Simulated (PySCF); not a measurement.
**C7H6O: runs on many settings**

Which settings matter for C7H6O (`CC#Cc1ccco1`), and how do bad ones show?

Computed with PySCF 2.14.0, with density-fitted response routines of our own, on a single molecule in the gas phase. Atoms count from 0, in the outputs and in this text.

## (1) The starting structure

14 atoms, charge 0, multiplicity 1; geometry from: GFN2-xTB.

Bonds of the start (Å): C0–C1 1.44, C1–C2 1.20, C2–C3 1.40, C3–C4 1.37, C4–C5 1.41, C5–C6 1.36, C6–O7 1.34, O7–C3 1.35, C0–H8 1.09, C0–H9 1.09, C0–H10 1.09, C4–H11 1.07, C5–H12 1.07, C6–H13 1.07.

## (2) Nuclear shieldings: PBE0/pcSseg-1

What the job is given:

```
{"job": {"kind": "nmr", "xc": "PBE0", "basis": "pcSseg-1", "pop": false}, "charge": 0, "multiplicity": 1}
C     -3.271404    -0.483148    -0.768164
C     -1.877860    -0.257207    -0.469562
C     -0.716999    -0.076585    -0.208042
C      0.638930     0.137577     0.089776
C      1.412454    -0.365268     1.106225
C      2.700959     0.183845     0.922933
C      2.619459     0.973813    -0.183154
O      1.380582     0.954407    -0.695776
H     -3.417517    -1.501535    -1.128708
H     -3.873213    -0.336696     0.128662
H     -3.603125     0.215192    -1.535968
H      1.092215    -1.036320     1.876864
H      3.566787     0.013808     1.530012
H      3.348055     1.577645    -0.687265
```

Level: GIAO PBE0/pcSseg-1 NMR shielding, non-relativistic, gas phase.

Launch:

```
$ OMP_NUM_THREADS=1 python probes_run.py task.json out
```

The driver reads the jobs from task.json and runs them one after another.

Log:

```text
coarse grid: 12408 points
cycle   1  E = -344.9354500699  dE =  1.581e+00  |g| = 4.905e-01  |ddm| = 3.935e+00
cycle   2  E = -344.9314801863  dE =  3.970e-03  |g| = 5.412e-01  |ddm| = 9.461e-01
cycle   3  E = -344.9887229014  dE = -5.724e-02  |g| = 9.275e-02  |ddm| = 4.384e-01
cycle   4  E = -344.9901439380  dE = -1.421e-03  |g| = 3.192e-02  |ddm| = 8.355e-02
cycle   5  E = -344.9903171901  dE = -1.733e-04  |g| = 1.280e-02  |ddm| = 3.412e-02
cycle   6  E = -344.9903545569  dE = -3.737e-05  |g| = 3.618e-03  |ddm| = 1.507e-02
cycle   7  E = -344.9903578497  dE = -3.293e-06  |g| = 6.553e-04  |ddm| = 3.972e-03
final grid: 121896 points
cycle   8  E = -345.0496311057  dE = -2.387e-05  |g| = 1.046e-02  |ddm| = 8.239e-02
cycle   9  E = -345.0496018078  dE =  2.930e-05  |g| = 1.650e-02  |ddm| = 1.866e-02
cycle  10  E = -345.0496512543  dE = -4.945e-05  |g| = 2.263e-03  |ddm| = 1.177e-02
cycle  11  E = -345.0496524762  dE = -1.222e-06  |g| = 3.504e-04  |ddm| = 2.347e-03
cycle  12  E = -345.0496524977  dE = -2.152e-08  |g| = 1.644e-04  |ddm| = 3.908e-04
cycle  13  E = -345.0496525030  dE = -5.273e-09  |g| = 7.457e-05  |ddm| = 1.702e-04
cycle  14  E = -345.0496525044  dE = -1.372e-09  |g| = 1.347e-05  |ddm| = 6.726e-05
cycle  15  E = -345.0496525044  dE = -3.990e-11  |g| = 4.127e-06  |ddm| = 1.537e-05
converged SCF energy = -345.0496525044

GIAO shielding tensors (ppm)
atom      isotropic    diamagn.    paramagn.     s11        s22        s33       span
  0 C      181.131     254.192     -73.061    173.987    174.013    195.392     21.405
  1 C       86.936     266.644    -179.708      4.991     37.815    218.001    213.010
  2 C      109.634     242.577    -132.944     21.411     26.983    280.507    259.096
  3 C       43.666     259.752    -216.086    -26.261     52.099    105.160    131.421
  4 C       63.214     253.474    -190.260    -26.608     59.503    156.747    183.355
  5 C       69.217     258.966    -189.749    -16.253     62.679    161.224    177.477
  6 C       39.727     249.579    -209.852    -35.090     45.240    109.030    144.120
  7 O       22.091     397.068    -374.976   -125.392    -52.427    244.093    369.486
  8 H       29.392      28.723       0.669     24.368     27.599     36.211     11.843
  9 H       29.421      28.860       0.561     24.367     27.677     36.219     11.852
 10 H       29.423      28.340       1.082     24.316     27.791     36.161     11.845
 11 H       24.870      33.458      -8.588     22.719     24.351     27.538      4.819
 12 H       25.093      30.847      -5.754     23.286     25.671     26.322      3.036
 13 H       24.319      29.223      -4.904     21.385     25.154     26.419      5.034
```

Run time: 57 s. Hardware: 1 thread of Intel Xeon at 2.50GHz, shared host; peak memory 0.84 GiB.

Shifts follow as δ = σ(reference) − σ, with reference shieldings (ppm) from runs at the same level and on the same kind of geometry: ¹H TMS 31.72, ¹³C TMS 186.9, ¹⁷O H2O 336.1. The references are single molecules in the gas phase, so shifts against H2O, NH3, PH3, H3PO4 or CFCl3 are not on the usual liquid scales and can be off by tens of ppm. Atoms listed in one row are averaged.

```
      atoms                                          environment  σ (ppm)  δ (ppm)  δ scaled to CDCl3
         C6                  aromatic CH next to the ring oxygen     39.7    147.2              141.8
         C3  substituted aromatic carbon next to the ring oxygen     43.7    143.3              137.9
         C4                                          aromatic CH     63.2    123.7              118.8
         C5                                          aromatic CH     69.2    117.7              113.0
         C1                                        alkyne carbon     86.9    100.0               95.7
         C2                                        alkyne carbon    109.6     77.3               73.5
         C0                            propargylic methyl carbon    181.1      5.8                3.7
        H13   hydrogen on an aromatic CH next to the ring oxygen    24.32     7.40               7.08
        H11                           hydrogen on an aromatic CH    24.87     6.85               6.56
        H12                           hydrogen on an aromatic CH    25.09     6.62               6.35
H8, H9, H10              hydrogen on a propargylic methyl carbon    29.41     2.30               2.28
         O7                                 aromatic ring oxygen     22.1    314.0                  –
```

The scaled column applies a straight-line fit of computed shieldings to shifts measured in CDCl3 (root-mean-square error 0.16 ppm for H, 1.9 ppm for C).

Ring of atoms C3, C4, C5, C6, O7: NICS(0) -12.2, NICS(1) -10.3, NICS(1)zz -26.0 ppm (means of both faces).

## (3) Indirect couplings: PBE0/SBKJC-VDZ

Same as in step 2 but for these lines:

```diff
@@ -1,2 +1,2 @@
-{"job": {"kind": "nmr", "xc": "PBE0", "basis": "pcSseg-1", "pop": false}, "charge": 0, "multiplicity": 1}
+{"job": {"kind": "j", "xc": "PBE0", "basis": "SBKJC-VDZ", "scf": {"conv": 1e-15, "max_cycle": 100}}, "charge": 0, "multiplicity": 1}
 C     -3.271404    -0.483148    -0.768164
```

Level: PBE0/SBKJC-VDZ indirect spin-spin coupling, non-relativistic, gas phase.

Log:

```text
final grid: 121896 points
cycle   1  E = -57.9904043708  dE = -2.832e+00  |g| = 1.899e+00  |ddm| = 7.533e+01
cycle   2  E = -57.2294738467  dE =  7.609e-01  |g| = 2.524e+00  |ddm| = 3.793e+01
cycle   3  E = -58.8193450207  dE = -1.590e+00  |g| = 5.030e-01  |ddm| = 1.546e+01
cycle   4  E = -58.8655390465  dE = -4.619e-02  |g| = 3.041e-01  |ddm| = 1.812e+01
cycle   5  E = -58.8875363914  dE = -2.200e-02  |g| = 1.134e-01  |ddm| = 7.155e+00
cycle   6  E = -58.8910087554  dE = -3.472e-03  |g| = 2.192e-02  |ddm| = 1.902e+00
cycle   7  E = -58.8911476335  dE = -1.389e-04  |g| = 3.064e-03  |ddm| = 2.947e-01
cycle   8  E = -58.8911505407  dE = -2.907e-06  |g| = 7.998e-04  |ddm| = 4.347e-02
cycle   9  E = -58.8911506847  dE = -1.439e-07  |g| = 2.175e-04  |ddm| = 5.726e-03
cycle  10  E = -58.8911506978  dE = -1.317e-08  |g| = 4.759e-05  |ddm| = 4.153e-03
cycle  11  E = -58.8911506984  dE = -5.325e-10  |g| = 1.914e-05  |ddm| = 1.619e-03
cycle  12  E = -58.8911506985  dE = -1.090e-10  |g| = 3.293e-06  |ddm| = 5.513e-04
cycle  13  E = -58.8911506985  dE = -3.610e-12  |g| = 2.061e-06  |ddm| = 4.200e-05
cycle  14  E = -58.8911506985  dE = -1.990e-12  |g| = 3.517e-07  |ddm| = 4.559e-05
cycle  15  E = -58.8911506985  dE =  1.677e-12  |g| = 2.143e-07  |ddm| = 8.174e-06
cycle  16  E = -58.8911506985  dE = -4.263e-13  |g| = 3.895e-08  |ddm| = 4.824e-06
cycle  17  E = -58.8911506985  dE = -5.969e-13  |g| = 3.733e-08  |ddm| = 5.380e-07
cycle  18  E = -58.8911506985  dE =  3.979e-13  |g| = 1.949e-08  |ddm| = 2.792e-07
cycle  19  E = -58.8911506985  dE =  3.695e-13  |g| = 1.108e-08  |ddm| = 8.028e-08
cycle  20  E = -58.8911506985  dE = -4.547e-13  |g| = 9.231e-09  |ddm| = 1.825e-07
cycle  21  E = -58.8911506985  dE = -1.137e-13  |g| = 4.383e-09  |ddm| = 9.254e-08
cycle  22  E = -58.8911506985  dE =  5.400e-13  |g| = 4.323e-09  |ddm| = 2.732e-08
cycle  23  E = -58.8911506985  dE = -1.705e-13  |g| = 2.492e-09  |ddm| = 1.357e-08
cycle  24  E = -58.8911506985  dE = -5.969e-13  |g| = 3.463e-09  |ddm| = 7.901e-08
cycle  25  E = -58.8911506985  dE = -1.137e-13  |g| = 9.096e-09  |ddm| = 1.313e-07
cycle  26  E = -58.8911506985  dE = -1.137e-13  |g| = 8.241e-09  |ddm| = 4.877e-08
cycle  27  E = -58.8911506985  dE =  4.547e-13  |g| = 3.453e-09  |ddm| = 5.643e-08
cycle  28  E = -58.8911506985  dE =  0.000e+00  |g| = 2.552e-09  |ddm| = 1.704e-08
converged SCF energy = -58.8911506985

Indirect spin-spin couplings (Hz)
  i      j    bonds     total        FC       PSO       DSO        SD
  0 C    1 C    1     -1.238     0.000    -1.410     0.172         -
  0 C    2 C    2     -0.292     0.000    -0.243    -0.049         -
  0 C    3 C    3     -0.006     0.000     0.011    -0.017         -
  0 C    8 H    1      1.261    -0.005     0.753     0.513         -
  0 C    9 H    1      1.264    -0.005     0.755     0.513         -
  0 C   10 H    1      1.252    -0.005     0.745     0.512         -
  1 C    2 C    1      4.818     0.003     4.697     0.118         -
  1 C    3 C    2     -0.278    -0.000    -0.256    -0.022         -
  1 C    4 C    3     -0.297     0.000    -0.267    -0.030         -
  1 C    6 C    4      0.207     0.000     0.256    -0.049         -
  1 C    7 O    3      0.660    -0.000     0.646     0.013         -
  1 C    8 H    2     -0.041     0.009     0.032    -0.082         -
  1 C    9 H    2     -0.039     0.009     0.033    -0.081         -
  1 C   10 H    2     -0.030     0.009     0.040    -0.079         -
  1 C   11 H    4     -0.206     0.002    -0.127    -0.080         -
  2 C    3 C    1     -1.796     0.000    -2.057     0.260         -
  2 C    4 C    2      0.029    -0.000     0.014     0.014         -
  2 C    5 C    3     -0.032     0.000     0.009    -0.041         -
  2 C    6 C    3     -0.099     0.000    -0.046    -0.053         -
  2 C    7 O    2      0.034    -0.000     0.052    -0.019         -
  2 C    8 H    3     -0.016    -0.008     0.206    -0.214         -
  2 C    9 H    3     -0.013    -0.009     0.208    -0.213         -
  2 C   10 H    3     -0.008    -0.009     0.215    -0.215         -
  2 C   11 H    3      0.063    -0.002     0.059     0.005         -
  2 C   13 H    4     -0.166    -0.001     0.068    -0.233         -
  3 C    4 C    1     -5.677     0.000    -5.894     0.218         -
  3 C    5 C    2     -0.086    -0.000    -0.103     0.017         -
  3 C    6 C    2     -0.427     0.000    -0.426    -0.000         -
  3 C    7 O    1      5.109     0.000     5.275    -0.166         -
  3 C   11 H    2     -1.163    -0.000    -1.027    -0.136         -
  3 C   12 H    3     -0.371    -0.000    -0.064    -0.307         -
  3 C   13 H    3     -0.477    -0.000    -0.079    -0.398         -
  4 C    5 C    1     -3.798     0.000    -3.992     0.194         -
  4 C    6 C    2     -0.054    -0.000    -0.062     0.008         -
  4 C    7 O    2      1.179    -0.000     1.187    -0.008         -
  4 C   11 H    1      1.087     0.036     0.320     0.730         -
  4 C   12 H    2     -0.868     0.003    -0.685    -0.186         -
  4 C   13 H    3     -0.420    -0.001    -0.062    -0.357         -
  5 C    6 C    1     -5.960    -0.000    -6.154     0.194         -
  5 C    7 O    2      1.221    -0.000     1.227    -0.006         -
  5 C   11 H    2     -0.850     0.002    -0.665    -0.187         -
  5 C   12 H    1      1.150     0.034     0.406     0.710         -
  5 C   13 H    2     -1.234     0.002    -0.991    -0.245         -
  6 C    7 O    1      5.565     0.000     5.720    -0.154         -
  6 C   11 H    3     -0.399    -0.000    -0.065    -0.334         -
  6 C   12 H    2     -1.263     0.001    -1.059    -0.204         -
  6 C   13 H    1      1.022     0.026     0.224     0.772         -
  7 O   11 H    3      0.545     0.001     0.378     0.166         -
  7 O   12 H    3      0.582     0.001     0.412     0.169         -
  7 O   13 H    2      1.040    -0.001     0.979     0.063         -
  8 H    9 H    2    -15.138   -14.230     0.943    -1.852         -
  8 H   10 H    2    -14.950   -14.036     0.941    -1.855         -
  8 H   11 H    6     -1.229    -1.072     0.017    -0.173         -
  8 H   13 H    7     -1.107    -0.810     0.134    -0.431         -
  9 H   10 H    2    -14.925   -13.998     0.930    -1.856         -
  9 H   11 H    6     -0.873    -0.758    -0.016    -0.099         -
  9 H   13 H    7     -0.817    -0.511     0.144    -0.450         -
 10 H   11 H    6     -0.500    -0.199     0.144    -0.444         -
 10 H   13 H    7     -0.207     0.047     0.095    -0.349         -
 11 H   12 H    3      2.770     3.391     0.120    -0.740         -
 11 H   13 H    4     -0.909     0.069     0.414    -1.392         -
 12 H   13 H    3      1.795     2.578     0.065    -0.849         -
```

It took 40 s on 1 thread of Intel Xeon at 2.50GHz, shared host.

A normal end doesn't make this result sound: the basis SBKJC-VDZ leaves the core to a potential or lacks core functions, which properties at the nuclei need. Its HOMO lies at -6.09 eV, against -6.14 eV in step 2 (PBE0/pcSseg-1), a different level, so the two don't compare directly.

(Part 1 of 2 ends here.)
